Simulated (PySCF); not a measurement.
# C₂FeN₂: ligand-field states, part 2 of 2

PySCF 2.14.0. Atoms count from 0.

## 5. Ligand-field states: state-averaged CASSCF (bond angle at 150°)

The job: settings as JSON, then the geometry in Å.

```
{"job": {"kind": "lf", "basis": {"metal": "x2c-TZVPall", "ligand": "x2c-SVPall"}, "nevpt": true, "reuse": true}, "charge": 0, "metal": "Fe", "open_shell": "d6"}
Fe     0.000000     0.000000     0.000000
C      0.458110     0.000000     1.709689
N      0.759634     0.000000     2.834992
C      0.458110     0.000000    -1.709689
N      0.759634     0.000000    -2.834992
```

With the program's defaults for keys left out, this is: state-averaged CASSCF of the metal d shell, SC-NEVPT2 on the averaged canonical orbitals, state-interaction spin-orbit coupling.

Log:

```text
basis functions 104, electrons 52, active (6e, 5o)
start from the orbitals of the previous structure
stage 1: DIIS on the effective Fock matrix, level shift 0.30
cycle   1  E = -1452.7107098952  dE = -1.453e+03  max|g| = 2.435e+00
cycle   2  E = -1455.3481277145  dE = -2.637e+00  max|g| = 6.039e-01
cycle   3  E = -1455.6259676818  dE = -2.778e-01  max|g| = 2.990e-01
cycle   4  E = -1455.6853835302  dE = -5.942e-02  max|g| = 1.347e-01
cycle   5  E = -1455.6693827736  dE =  1.600e-02  max|g| = 1.706e-01
cycle   6  E = -1455.6734000666  dE = -4.017e-03  max|g| = 1.775e-01
cycle   7  E = -1455.6682838538  dE =  5.116e-03  max|g| = 1.636e-01
cycle   8  E = -1455.6546635737  dE =  1.362e-02  max|g| = 2.266e-01
cycle   9  E = -1455.6283729198  dE =  2.629e-02  max|g| = 2.721e-01
cycle  10  E = -1455.5776155260  dE =  5.076e-02  max|g| = 3.469e-01
cycle  11  E = -1455.4914461403  dE =  8.617e-02  max|g| = 3.427e-01
cycle  12  E = -1455.3510514744  dE =  1.404e-01  max|g| = 4.786e-01
cycle  13  E = -1455.0276419409  dE =  3.234e-01  max|g| = 7.073e-01
cycle  14  E = -1454.5842586225  dE =  4.434e-01  max|g| = 8.709e-01
cycle  15  E = -1454.6142468486  dE = -2.999e-02  max|g| = 8.976e-01
stage 2: quasi-Newton rotations from the point of smallest gradient
cycle  17  E = -1455.7092309103  dE = -2.385e-02  max|g| = 2.604e-02
cycle  18  E = -1455.7109407790  dE = -1.710e-03  max|g| = 1.334e-02
cycle  19  E = -1455.7111547573  dE = -2.140e-04  max|g| = 7.874e-03
cycle  20  E = -1455.7112351021  dE = -8.034e-05  max|g| = 3.104e-03
cycle  21  E = -1455.7112542570  dE = -1.915e-05  max|g| = 1.558e-03
cycle  22  E = -1455.7112589614  dE = -4.704e-06  max|g| = 1.143e-03
cycle  23  E = -1455.7112606507  dE = -1.689e-06  max|g| = 3.948e-04
cycle  24  E = -1455.7112609361  dE = -2.853e-07  max|g| = 1.421e-04
cycle  25  E = -1455.7112609989  dE = -6.283e-08  max|g| = 2.939e-05
cycle  26  E = -1455.7112610025  dE = -3.637e-09  max|g| = 1.361e-05
cycle  27  E = -1455.7112610031  dE = -5.400e-10  max|g| = 2.302e-06
converged average energy = -1455.7112610031

 mult deg   label        CASSCF/cm-1   NEVPT2/cm-1
   5   1   5B2                 0.0           0.0
   5   1   5A1                 6.0           5.1
   5   1   5A2               841.3        1209.2
   5   1   5A1              3376.3        3531.6
   5   1   5B1              2859.6        4199.8
   3   1   3A2             18812.1       16611.4
   3   1   3B1             19164.5       16797.4
   3   1   3B2             19299.0       17967.2
   3   1   3A2             19804.2       18389.1
   3   1   3B2             20035.2       18606.7
   3   1   3A1             20117.8       18791.7
   3   1   3B2             21089.5       18883.7
   3   1   3B1             20385.0       19338.0
   3   1   3A1             21202.1       19401.7
   3   1   3B2             22210.1       19534.0
   3   1   3A2             22873.8       19833.6
   3   1   3B1             23656.7       21146.6
   3   1   3A2             23819.9       21560.6
   3   1   3A2             22099.4       21713.5
   3   1   3B1             22122.4       21855.8
   3   1   3A1             24635.2       22257.2
   3   1   3B2             25022.0       22520.3
   3   1   3B1             24650.8       22630.4
   3   1   3B1             25331.2       23202.0
   3   1   3A2             25282.1       23226.4
   3   1   3B2             25936.2       23240.1
   3   1   3A1             26295.8       24274.2
   3   1   3B2             26780.7       25324.6
   3   1   3A2             27152.3       25480.7
   3   1   3A1             27409.7       25584.6
   3   1   3A2             27996.0       25900.8
   3   1   3B1             27373.2       26023.2
   3   1   3B1             28108.5       26035.8
   3   1   3A1             27930.0       26279.1
   3   1   3B2             27734.6       26340.8
   1   1   1A1             29475.1       26475.6
   1   1   1B1             29445.8       26902.1
   1   1   1A2             29632.3       27279.1
   1   1   1A2             30321.2       28305.9
   1   1   1B2             30910.3       28317.6
   1   1   1A1             30983.1       28451.6
   1   1   1A1             30545.9       28541.2
   1   1   1B2             30487.1       28550.7
   1   1   1B1             30289.1       28595.8
   1   1   1B2             30129.7       28603.7
   1   1   1A1             30224.4       28960.2
   3   1   3A2             32975.2       29074.3
   1   1   1A2             31646.6       30511.4
   3   1   3A1             34279.4       30652.9
   3   1   3B1             33941.8       30672.7
   1   1   1B1             31708.5       30673.5
   1   1   1A2             33453.3       31316.9
   1   1   1B1             33469.5       31345.3
   1   1   1A1             33622.7       31647.5
   3   1   3B2             35086.1       31824.8
   3   1   3A1             35415.4       32332.3
   1   1   1A2             34822.8       32489.7
   1   1   1B2             33871.6       32574.4
   1   1   1A1             34104.4       32784.4
   1   1   1B1             35067.3       32991.9

spin-orbit levels / cm-1
      0.00  x2  5B2 0.50 5A1 0.50
    184.62  x1  5B2 0.50 5A1 0.48
    184.70  x1  5B2 0.50 5A1 0.49
    370.73  x1  5B2 0.98
    376.46  x1  5A1 0.98
    550.75  x1  5A1 0.48 5B2 0.47 5A2 0.05
    588.30  x1  5A1 0.50 5B2 0.49
    772.52  x1  5A1 0.49 5B2 0.48
    774.08  x1  5A1 0.49 5B2 0.49
   1592.30  x1  5A2 0.96
   1603.77  x1  5A2 0.94 5A1 0.03
   1605.41  x1  5A2 0.98
   1639.82  x1  5A2 0.96 5B2 0.03
   1640.21  x1  5A2 0.95 5B2 0.03
   3814.35  x1  5A1 0.86 5B1 0.13
   3815.05  x1  5A1 0.86 5B1 0.13
   3914.46  x1  5A1 0.95 5B1 0.04
   3931.67  x1  5A1 0.93 5B1 0.05
   3964.67  x1  5A1 0.98
   4617.69  x1  5B1 0.99
   4645.62  x1  5B1 0.95 5A1 0.04
   4652.78  x1  5B1 0.94 5A1 0.05
   4727.51  x2  5B1 0.86 5A1 0.13
  16770.05  x1  3A2 0.62 3B1 0.37
  16773.62  x1  3A2 0.62 3B1 0.36
  16962.58  x1  3A2 0.98
  17173.94  x1  3B1 0.98
  17325.75  x1  3B1 0.58 3A2 0.35 3B2 0.03
  17381.67  x1  3B1 0.61 3A2 0.37
  18324.47  x1  3B2 0.91
```

Wall time 5.4 s (1 thread of Arm Neoverse V1, shared host); peak memory 0.25 GiB.

Warnings kept with the result: spin Hamiltonian not valid, low-lying orbital states.

In short:

```csv
quantity,value
spin-orbit constant ζ,383 cm⁻¹
```

Powder susceptibility:

```csv
T (K),χT (cm³ K/mol),μ(eff)
2,4.517,6.01
20,4.666,6.11
100,5.115,6.39
300,4.957,6.30
```

## 6. Ligand-field states: state-averaged CASSCF (bond angle at 135°)

The job: settings as JSON, then the geometry in Å.

```
{"job": {"kind": "lf", "basis": {"metal": "x2c-TZVPall", "ligand": "x2c-SVPall"}, "nevpt": true, "reuse": true}, "charge": 0, "metal": "Fe", "open_shell": "d6"}
Fe     0.000000     0.000000     0.000000
C      0.677350     0.000000     1.635267
N      1.123176     0.000000     2.711586
C      0.677350     0.000000    -1.635267
N      1.123176     0.000000    -2.711586
```

With the program's defaults for keys left out, this is: state-averaged CASSCF of the metal d shell, SC-NEVPT2 on the averaged canonical orbitals, state-interaction spin-orbit coupling.

Log:

```text
basis functions 104, electrons 52, active (6e, 5o)
start from the orbitals of the previous structure
stage 1: DIIS on the effective Fock matrix, level shift 0.30
cycle   1  E = -1451.2186445074  dE = -1.451e+03  max|g| = 2.726e+00
cycle   2  E = -1455.2633844497  dE = -4.045e+00  max|g| = 6.421e-01
cycle   3  E = -1455.6165556159  dE = -3.532e-01  max|g| = 2.778e-01
cycle   4  E = -1455.5414853966  dE =  7.507e-02  max|g| = 3.625e-01
cycle   5  E = -1455.5365595910  dE =  4.926e-03  max|g| = 3.423e-01
cycle   6  E = -1455.6164931987  dE = -7.993e-02  max|g| = 2.403e-01
cycle   7  E = -1455.6718238854  dE = -5.533e-02  max|g| = 1.392e-01
cycle   8  E = -1455.6964314543  dE = -2.461e-02  max|g| = 7.533e-02
cycle   9  E = -1455.6878817225  dE =  8.550e-03  max|g| = 1.131e-01
cycle  10  E = -1455.6829256776  dE =  4.956e-03  max|g| = 1.316e-01
cycle  11  E = -1455.6838190801  dE = -8.934e-04  max|g| = 1.291e-01
cycle  12  E = -1455.6900009599  dE = -6.182e-03  max|g| = 1.023e-01
cycle  13  E = -1455.6917197649  dE = -1.719e-03  max|g| = 7.785e-02
cycle  14  E = -1455.6782042783  dE =  1.352e-02  max|g| = 1.282e-01
cycle  15  E = -1455.6277599679  dE =  5.044e-02  max|g| = 2.296e-01
stage 2: quasi-Newton rotations from the point of smallest gradient
cycle  17  E = -1455.7015583299  dE = -5.127e-03  max|g| = 3.501e-02
cycle  18  E = -1455.7021364121  dE = -5.781e-04  max|g| = 2.842e-02
cycle  19  E = -1455.7026749961  dE = -5.386e-04  max|g| = 4.683e-03
cycle  20  E = -1455.7027342093  dE = -5.921e-05  max|g| = 2.903e-03
cycle  21  E = -1455.7027595678  dE = -2.536e-05  max|g| = 1.954e-03
cycle  22  E = -1455.7027640836  dE = -4.516e-06  max|g| = 7.678e-04
cycle  23  E = -1455.7027653942  dE = -1.311e-06  max|g| = 3.012e-04
cycle  24  E = -1455.7027656987  dE = -3.045e-07  max|g| = 1.660e-04
cycle  25  E = -1455.7027657296  dE = -3.088e-08  max|g| = 6.259e-05
cycle  26  E = -1455.7027657344  dE = -4.765e-09  max|g| = 7.110e-06
converged average energy = -1455.7027657344

 mult deg   label        CASSCF/cm-1   NEVPT2/cm-1
   5   1   5B2                 0.0           0.0
   5   1   5A1                29.9          34.3
   5   1   5A2               932.9        1254.7
   5   1   5A1              2964.8        3206.5
   5   1   5B1              5067.1        7148.1
   3   1   3B2             17983.4       14611.6
   3   1   3A2             18872.2       16449.9
   3   1   3A2             19177.2       16777.7
   3   1   3B1             19400.8       17059.0
   3   1   3A1             19745.8       17059.4
   3   1   3B1             19970.0       17553.3
   3   1   3B2             20206.8       18358.6
   3   1   3A1             20290.0       18763.9
   3   1   3B2             21046.5       19999.1
   3   1   3A2             22997.7       20275.9
   3   1   3A2             21882.3       20291.5
   3   1   3B2             22530.2       20330.1
   3   1   3B1             22393.6       21462.6
   3   1   3A1             24040.6       22032.3
   3   1   3A2             23601.3       22403.1
   3   1   3B2             24993.5       22810.4
   1   1   1A1             27460.7       23190.9
   3   1   3B1             25149.2       23230.3
   3   1   3B1             24388.6       23276.8
   3   1   3A1             26447.1       24106.9
   3   1   3A2             25986.7       24217.9
   3   1   3B1             25921.2       24402.5
   3   1   3B2             26281.8       24519.3
   1   1   1B2             28172.5       24591.0
   3   1   3B2             26743.7       24712.2
   3   1   3A1             26831.7       25051.5
   3   1   3A2             27242.5       25394.6
   1   1   1A2             28857.7       25410.5
   1   1   1B1             29301.8       26891.0
   1   1   1B1             29964.2       27045.1
   3   1   3A1             28697.3       27397.8
   1   1   1A2             29634.4       27430.3
   1   1   1A1             29941.2       27541.4
   1   1   1A1             30131.7       27624.4
   3   1   3B1             28724.7       28092.8
   3   1   3B2             28940.6       28097.7
   3   1   3B1             29151.6       28204.7
   3   1   3A2             29144.5       28347.5
   1   1   1B2             30416.4       28405.1
   1   1   1B1             31130.2       29234.4
   3   1   3A1             33269.0       29464.9
   1   1   1A2             31611.4       29475.3
   3   1   3A2             33469.3       29907.6
   1   1   1B2             32412.5       31039.0
   1   1   1A1             32618.8       31190.1
   1   1   1A1             37820.5       31249.9
   1   1   1A1             33481.8       31811.0
   3   1   3B2             35197.7       32065.2
   1   1   1A1             34013.4       32573.7
   1   1   1A2             34768.9       33026.7
   1   1   1B2             33587.5       33050.0
   3   1   3B1             35533.4       33118.7
   3   1   3A1             36086.4       33632.2
   1   1   1B1             34484.8       33749.0
   1   1   1B1             35117.3       33800.8

spin-orbit levels / cm-1
      0.00  x2  5B2 0.52 5A1 0.48
    185.85  x1  5B2 0.54 5A1 0.44
    186.04  x1  5B2 0.54 5A1 0.45
    357.94  x1  5B2 0.98
    393.94  x1  5A1 0.98
    552.45  x1  5A1 0.53 5B2 0.43 5A2 0.04
    590.66  x1  5A1 0.54 5B2 0.46
    771.54  x1  5A1 0.51 5B2 0.46
    773.05  x1  5A1 0.51 5B2 0.47
   1611.12  x1  5A2 0.95
   1618.36  x1  5A2 0.93
   1634.13  x1  5A2 0.98
   1665.14  x1  5A2 0.95
   1666.73  x1  5A2 0.97
   3568.81  x1  5A1 0.99
   3574.10  x1  5A1 0.99
   3601.16  x1  5A1 0.99
   3631.49  x1  5A1 0.97
   3635.23  x1  5A1 0.97
   7539.12  x1  5B1 1.00
   7542.16  x1  5B1 1.00
   7542.93  x1  5B1 1.00
   7552.66  x1  5B1 0.99
   7552.71  x1  5B1 0.99
  14941.54  x1  3B2 0.98
  14956.59  x1  3B2 0.98
  14967.87  x1  3B2 0.98
  16766.92  x1  3A2 0.89 3B1 0.06
  16770.11  x1  3A2 0.89 3B1 0.06
  16825.16  x1  3A2 0.98
```

Run time: 5.3 s. Hardware: 1 thread of Arm Neoverse V1, shared host; peak memory 0.25 GiB.

Warnings kept with the result: spin Hamiltonian not valid, low-lying orbital states.

Key values:

```csv
quantity,value
spin-orbit constant ζ,382 cm⁻¹
```

Powder susceptibility:

```csv
T (K),χT (cm³ K/mol),μ(eff)
2,4.503,6.00
20,4.648,6.10
100,5.088,6.38
300,4.919,6.27
```

## 7. Ligand-field states: state-averaged CASSCF (bond angle at 120°)

The job: settings as JSON, then the geometry in Å.

```
{"job": {"kind": "lf", "basis": {"metal": "x2c-TZVPall", "ligand": "x2c-SVPall"}, "nevpt": true, "reuse": true}, "charge": 0, "metal": "Fe", "open_shell": "d6"}
Fe     0.000000     0.000000     0.000000
C      0.885000     0.000000     1.532865
N      1.467500     0.000000     2.541785
C      0.885000     0.000000    -1.532865
N      1.467500     0.000000    -2.541785
```

Level: state-averaged CASSCF of the metal d shell, SC-NEVPT2 on the averaged canonical orbitals, state-interaction spin-orbit coupling.

Log:

```text
basis functions 104, electrons 52, active (6e, 5o)
start from the orbitals of the previous structure
stage 1: DIIS on the effective Fock matrix, level shift 0.30
cycle   1  E = -1451.1870462128  dE = -1.451e+03  max|g| = 2.559e+00
cycle   2  E = -1455.2299583504  dE = -4.043e+00  max|g| = 7.476e-01
cycle   3  E = -1455.6055447159  dE = -3.756e-01  max|g| = 3.072e-01
cycle   4  E = -1455.5120308276  dE =  9.351e-02  max|g| = 3.862e-01
cycle   5  E = -1455.5420319834  dE = -3.000e-02  max|g| = 3.511e-01
cycle   6  E = -1455.6336283763  dE = -9.160e-02  max|g| = 2.046e-01
cycle   7  E = -1455.6723690236  dE = -3.874e-02  max|g| = 1.161e-01
cycle   8  E = -1455.6780603916  dE = -5.691e-03  max|g| = 9.788e-02
cycle   9  E = -1455.6778047021  dE =  2.557e-04  max|g| = 6.770e-02
cycle  10  E = -1455.6812891930  dE = -3.484e-03  max|g| = 6.838e-02
cycle  11  E = -1455.6783267707  dE =  2.962e-03  max|g| = 8.075e-02
cycle  12  E = -1455.6616166286  dE =  1.671e-02  max|g| = 1.321e-01
cycle  13  E = -1455.6099419319  dE =  5.167e-02  max|g| = 2.540e-01
cycle  14  E = -1455.4420201948  dE =  1.679e-01  max|g| = 4.719e-01
cycle  15  E = -1455.0865490194  dE =  3.555e-01  max|g| = 6.868e-01
stage 2: quasi-Newton rotations from the point of smallest gradient
cycle  17  E = -1455.6898223116  dE = -1.202e-02  max|g| = 1.598e-02
cycle  18  E = -1455.6903253364  dE = -5.030e-04  max|g| = 1.547e-02
cycle  19  E = -1455.6905154861  dE = -1.901e-04  max|g| = 6.295e-03
cycle  20  E = -1455.6905576071  dE = -4.212e-05  max|g| = 2.224e-03
cycle  21  E = -1455.6905696776  dE = -1.207e-05  max|g| = 1.297e-03
cycle  22  E = -1455.6905732195  dE = -3.542e-06  max|g| = 9.708e-04
cycle  23  E = -1455.6905739886  dE = -7.691e-07  max|g| = 2.279e-04
cycle  24  E = -1455.6905741317  dE = -1.431e-07  max|g| = 1.063e-04
cycle  25  E = -1455.6905741656  dE = -3.384e-08  max|g| = 3.683e-05
cycle  26  E = -1455.6905741684  dE = -2.834e-09  max|g| = 1.246e-05
cycle  27  E = -1455.6905741687  dE = -3.322e-10  max|g| = 2.324e-06
converged average energy = -1455.6905741687

 mult deg   label        CASSCF/cm-1   NEVPT2/cm-1
   5   1   5B2                 0.0           0.0
   5   1   5A1                96.6         124.4
   5   1   5A2              1081.0        1348.7
   5   1   5A1              2560.8        2835.1
   3   1   3B2             15208.3       10310.0
   5   1   5B1              7589.6       10313.6
   3   1   3A2             16019.8       11440.8
   3   1   3B1             16593.8       12372.5
   3   1   3A1             17832.8       13713.3
   3   1   3A2             19264.2       17465.5
   3   1   3B2             19682.8       17634.8
   3   1   3B1             20293.7       18432.7
   1   1   1A1             24542.9       18916.8
   3   1   3A1             20431.5       19053.9
   3   1   3A2             21572.3       19140.0
   3   1   3B2             21163.2       19877.5
   3   1   3A2             22822.7       20564.2
   3   1   3B2             23251.0       20626.9
   1   1   1B2             25495.4       20649.7
   1   1   1A2             26076.0       21184.2
   3   1   3B1             22755.1       21636.3
   3   1   3A1             23389.2       21665.9
   3   1   3B1             24622.5       22343.7
   3   1   3A2             24460.7       22744.8
   1   1   1B1             27315.7       22844.1
   3   1   3B1             25771.6       23905.9
   3   1   3B2             25889.9       24136.8
   3   1   3B2             25779.9       24160.4
   1   1   1A1             28113.6       24296.5
   3   1   3A1             26222.9       24325.5
   3   1   3A1             26711.4       24343.4
   3   1   3A2             26451.6       24868.1
   3   1   3B2             27500.3       25824.2
   1   1   1A1             29415.1       26147.7
   3   1   3A2             28327.9       26491.1
   1   1   1B1             29230.1       26976.7
   1   1   1A2             29481.7       27121.5
   1   1   1A1             31272.3       27422.4
   3   1   3A1             29438.9       27851.7
   3   1   3A1             32203.6       28214.5
   1   1   1B2             30185.8       28218.7
   1   1   1A2             31074.7       28509.7
   3   1   3B1             28316.8       28939.8
   1   1   1B2             31633.0       29292.2
   1   1   1A1             35618.1       29472.5
   1   1   1B1             31406.3       29755.4
   3   1   3B2             30590.5       29768.3
   3   1   3B1             31051.2       30634.4
   3   1   3A2             30893.3       30682.4
   3   1   3B1             30783.7       31034.5
   1   1   1A1             34165.2       31784.8
   3   1   3A2             34451.2       31920.1
   1   1   1B1             34547.2       32677.8
   3   1   3B2             35748.5       33278.0
   1   1   1A2             35604.5       33442.5
   1   1   1B2             40870.2       35038.8
   1   1   1A2             40239.4       35440.4
   3   1   3A1             37381.6       35868.6
   3   1   3B1             37493.5       35900.2
   1   1   1B2             37395.0       36394.3

spin-orbit levels / cm-1
      0.00  x2  5B2 0.58 5A1 0.42
    181.19  x1  5B2 0.66 5A1 0.33
    182.08  x1  5B2 0.64 5A1 0.35
    317.28  x1  5B2 0.98
    443.61  x1  5A1 0.98
    566.95  x1  5A1 0.64 5B2 0.32 5A2 0.04
    599.98  x1  5A1 0.65 5B2 0.35
    775.39  x1  5A1 0.57 5B2 0.41
    776.82  x1  5A1 0.57 5B2 0.41
   1638.78  x1  5A2 0.93 5A1 0.04
   1643.71  x1  5A2 0.92 5A1 0.04
   1677.44  x1  5A2 0.98
   1707.60  x1  5A2 0.95
   1713.93  x1  5A2 0.97
   3163.65  x1  5A1 1.00
   3174.86  x1  5A1 0.99
   3193.07  x1  5A1 0.98
   3237.88  x1  5A1 0.95 5A2 0.04
   3239.15  x1  5A1 0.95 5A2 0.04
  10581.95  x1  3B2 0.89 5B1 0.08
  10595.16  x1  3B2 0.82 5B1 0.15
  10603.43  x1  3B2 0.81 5B1 0.17
  10654.68  x1  5B1 1.00
  10654.87  x1  5B1 0.99
  10664.97  x1  5B1 0.92 3B2 0.07
  10665.78  x1  5B1 0.82 3B2 0.17
  10667.75  x1  5B1 0.86 3B2 0.13
  11680.75  x1  3A2 0.90 3B1 0.09
  11689.83  x1  3A2 0.90 3B1 0.09
  11819.11  x1  3A2 0.96 3B2 0.03
```

Run time: 5.4 s. Hardware: 1 thread of Arm Neoverse V1, shared host; peak memory 0.25 GiB.

Warnings kept with the result: spin Hamiltonian not valid, low-lying orbital states.

Key values:

```csv
quantity,value
spin-orbit constant ζ,382 cm⁻¹
```

Powder susceptibility:

```csv
T (K),χT (cm³ K/mol),μ(eff)
2,4.445,5.96
20,4.593,6.06
100,5.027,6.34
300,4.858,6.23
```

## 8. Ligand field across the series

From the NEVPT2 states (cm⁻¹; the spread is that of the fitted one-electron ligand-field levels):

```csv
step,setting,ground state,next state,orbital spread,Racah B,ζ,"μ(eff), 300 K"
2,as given,5Deltag,5Pig at 1209,4736,857,383,6.35
3,bond angle at 170,5A1,5B2 at 0,4670,856,383,6.34
4,bond angle at 160,5B2,5A1 at 0,4464,853,383,6.32
5,bond angle at 150,5B2,5A1 at 5,4225,853,383,6.30
6,bond angle at 135,5B2,5A1 at 34,6548,859,382,6.27
7,bond angle at 120,5B2,5A1 at 124,9716,878,382,6.23
```

## 9. Results

What follows sums up all 2 parts.

| quantity | value |
| --- | --- |
| spin-orbit constant ζ (step 2, state-averaged CASSCF) | 383 cm⁻¹ |
| ground multiplicity, μ(eff) at 300 K (step 2, 2 donors at 1.77 Å) | 5, 6.35 μB |
| ground multiplicity, μ(eff) at 300 K (step 3, 2 donors at 1.77 Å) | 5, 6.34 μB |
| ground multiplicity, μ(eff) at 300 K (step 4, 2 donors at 1.77 Å) | 5, 6.32 μB |
| ground multiplicity, μ(eff) at 300 K (step 5, 2 donors at 1.77 Å) | 5, 6.30 μB |
| ground multiplicity, μ(eff) at 300 K (step 6, 2 donors at 1.77 Å) | 5, 6.27 μB |
| ground multiplicity, μ(eff) at 300 K (step 7, 2 donors at 1.77 Å) | 5, 6.23 μB |

In step 2, χT goes from 4.53 at 2 K to 5.05 cm³ K/mol at 300 K, as higher levels fill or mix in. The spread of the ligand-field levels runs from 4225 cm⁻¹ (bond angle at 150) to 9716 cm⁻¹ (bond angle at 120); μ(eff) at 300 K: 6.23 to 6.35 μB.
